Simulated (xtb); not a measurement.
# CH3ClFGa (SMILES [CH3][Ga]([F])[Cl]): GFN0-xTB

What is the vertical singlet–triplet gap of CH3ClFGa at GFN0-xTB? 

Program for the calculation: xtb 6.7.1.

19 further runs of the same task are left out: 19 set aside as unsound or not needed.

### 1 The structure to begin with

CH3ClFGa: 7 atoms, total charge 0, spin state singlet. As SMILES, `[CH3][Ga]([F])[Cl]`. The shape comes from GFN2-xTB, which is rough for such elements, and wasn't checked as a minimum.

Bond lengths: C1–Ga2 2.033 Å, Ga2–F3 1.774 Å, Ga2–Cl4 2.088 Å, C1–H5 1.089 Å, C1–H6 1.090 Å, C1–H7 1.090 Å. Angles: C1–Ga2–F3 111.7°, C1–Ga2–Cl4 135.9°, F3–Ga2–Cl4 112.4°, Ga2–C1–H5 110.5°, Ga2–C1–H6 107.9°, Ga2–C1–H7 108.8°, H5–C1–H6 110.5°, H5–C1–H7 110.2°, H6–C1–H7 108.8°.

### 2 Energy and forces at GFN0-xTB

The input, xtb.inp:

```
$chrg 0
$spin 0
$end
```

The input, struc.xyz:

```xyz
7

C     -0.099710     1.014200    -0.130510
Ga     0.048110    -1.002770     0.081830
F      1.362050    -1.452570     1.185390
Cl    -0.971710    -2.666710    -0.661770
H     -1.008080     1.275340    -0.670680
H     -0.106510     1.456920     0.865390
H      0.775850     1.375600    -0.669660
```

The run is started by

```sh
xtb struc.xyz --input xtb.inp --gfn0 --grad > struc.out
```

What it wrote (excerpt; [...] marks lines left out):

```text
* xtb version 6.7.1
[...]
[WARNING] Please study the warnings concerning your input carefully
-1- prog_main_parseArguments: The use of '--gfn0' is discouraged, please use '--gfn 0' next time
########################################################################
[...]
          :  # basis functions                  34          :
[...]
          :  # electrons                        24          :
[...]
 Zeroth order Hamiltonian       ...        0 min,  0.000 sec ( 11.435%)
[...]
         ::                     SUMMARY                     ::
         :::::::::::::::::::::::::::::::::::::::::::::::::::::
         :: total energy             -13.222647315743 Eh    ::
         :: gradient norm              0.017511302111 Eh/a0 ::
         :: HOMO-LUMO gap              4.616857021076 eV    ::
         ::.................................................::
         :: H0 energy                -13.198768518304 Eh    ::
         :: repulsion energy           0.067277272381 Eh    ::
         :: electrostat energy        -0.089750707635 Eh    ::
         :: -> Gsolv                   0.000000000000 Eh    ::
         ::    -> Gsasa                0.000000000000 Eh    ::
         ::    -> Gshift               0.000000000000 Eh    ::
         :: dispersion energy         -0.001405362185 Eh    ::
         :: short-range corr.         -0.000000000000 Eh    ::
         :: add. restraining           0.000000000000 Eh    ::
         :: total charge              -0.000000000000 e     ::
         :::::::::::::::::::::::::::::::::::::::::::::::::::::
[...]
        12        2.0000           -0.4226531             -11.5010 (HOMO)
        13                         -0.2529867              -6.8841 (LUMO)
[...]
     #   Z          covCN         q      C6AA      α(0)
     1   6 C        3.628    -0.530    37.401     8.902
     2  31 Ga       2.339     0.671   235.879    33.633
     3   9 F        0.692    -0.267    12.007     3.993
     4  17 Cl       0.793    -0.306   106.776    15.795
     5   1 H        0.925     0.142     1.444     1.879
     6   1 H        0.925     0.146     1.422     1.865
     7   1 H        0.925     0.144     1.436     1.874
[...]
     #   Z sym  total        # sym  WBO       # sym  WBO       # sym  WBO
 ---------------------------------------------------------------------------
     1   6 C    3.788 --     5 H    0.961     7 H    0.957     6 H    0.956
                             2 Ga   0.829
     2  31 Ga   2.432 --     4 Cl   0.834     1 C    0.829     3 F    0.684
     3   9 F    0.727 --     2 Ga   0.684
     4  17 Cl   0.911 --     2 Ga   0.834
     5   1 H    0.985 --     1 C    0.961
     6   1 H    0.986 --     1 C    0.956
     7   1 H    0.986 --     1 C    0.957
 ---------------------------------------------------------------------------
[...]
          | TOTAL ENERGY              -13.222647315743 Eh   |
          | GRADIENT NORM               0.017511302111 Eh/α |
          | HOMO-LUMO GAP               4.616857021076 eV   |
           -------------------------------------------------
[...]
```

Standard error:

```text
normal termination of xtb
```

It took 0.025 s on 1 thread of Intel Xeon 6975P-C (Granite Rapids), shared host.

### 3 The triplet, same level

The input, in.coord:

```
$coord angs
    -0.0997100     1.0142000    -0.1305100  C
     0.0481100    -1.0027700     0.0818300  Ga
     1.3620500    -1.4525700     1.1853900  F
    -0.9717100    -2.6667100    -0.6617700  Cl
    -1.0080800     1.2753400    -0.6706800  H
    -0.1065100     1.4569200     0.8653900  H
     0.7758500     1.3756000    -0.6696600  H
$end
```

The run is started by

```sh
xtb in.coord --grad --gfn 0 --chrg 0 --uhf 2 -P 1 > in.out
```

What it wrote (excerpt; [...] marks lines left out):

```text
* xtb version 6.7.1
[...]
          :  # basis functions                  34          :
[...]
          :  # electrons                        24          :
[...]
 Zeroth order Hamiltonian       ...        0 min,  0.000 sec ( 11.880%)
[...]
         ::                     SUMMARY                     ::
         :::::::::::::::::::::::::::::::::::::::::::::::::::::
         :: total energy             -13.052981058715 Eh    ::
         :: gradient norm              0.093175610532 Eh/a0 ::
         :: HOMO-LUMO gap              2.857384535348 eV    ::
         ::.................................................::
         :: H0 energy                -13.029102261276 Eh    ::
         :: repulsion energy           0.067277272381 Eh    ::
         :: electrostat energy        -0.089750707635 Eh    ::
         :: -> Gsolv                   0.000000000000 Eh    ::
         ::    -> Gsasa                0.000000000000 Eh    ::
         ::    -> Gshift               0.000000000000 Eh    ::
         :: dispersion energy         -0.001405362185 Eh    ::
         :: short-range corr.         -0.000000000000 Eh    ::
         :: add. restraining           0.000000000000 Eh    ::
         :: total charge              -0.000000000000 e     ::
         :::::::::::::::::::::::::::::::::::::::::::::::::::::
[...]
        13        1.0000           -0.2529867              -6.8841 (HOMO)
        14                         -0.1479798              -4.0267 (LUMO)
[...]
     #   Z          covCN         q      C6AA      α(0)
     1   6 C        3.628    -0.530    37.401     8.902
     2  31 Ga       2.339     0.671   235.879    33.633
     3   9 F        0.692    -0.267    12.007     3.993
     4  17 Cl       0.793    -0.306   106.776    15.795
     5   1 H        0.925     0.142     1.444     1.879
     6   1 H        0.925     0.146     1.422     1.865
     7   1 H        0.925     0.144     1.436     1.874
[...]
          | TOTAL ENERGY              -13.052981058715 Eh   |
          | GRADIENT NORM               0.093175610532 Eh/α |
          | HOMO-LUMO GAP               2.857384535348 eV   |
           -------------------------------------------------
[...]
```

Standard error:

```text
normal termination of xtb
```

Wall time 0.029 s (1 thread of Intel Xeon 6975P-C (Granite Rapids), shared host).

### 4 What came out

At GFN0-xTB:

| quantity | value |
| --- | --- |
| singlet: total energy | -13.22265 Eh |
| singlet: dipole moment | 3.24 D |
| singlet: HOMO energy | -11.50 eV |
| singlet: LUMO energy | -6.88 eV |
| singlet: HOMO–LUMO gap | 4.62 eV |
| singlet: dispersion energy | -3.69 kJ/mol |
| singlet: largest force on an atom | 0.734 eV/Å |
| singlet: mean polarisability (D4 model) | 67.9 bohr³ |
| triplet: total energy | -13.05298 Eh |
| triplet: dipole moment | 6.93 D |
| triplet: HOMO energy (partly filled) | -6.88 eV |
| triplet: LUMO energy | -4.03 eV |
| triplet: dispersion energy | -3.69 kJ/mol |
| triplet: largest force on an atom | 3.674 eV/Å |
| triplet: mean polarisability (D4 model) | 67.9 bohr³ |
| vertical energy of the triplet above the singlet | 4.617 eV |

In words: The method runs without spin polarisation, so open shells lack the exchange term that lowers high spin: such gaps come out too high and can have the wrong sign. The largest force (singlet) is 0.73 eV/Å: the shape isn't a stationary point for this species at this level. At this shape the triplet lies 4.62 eV (445 kJ/mol) above the singlet.
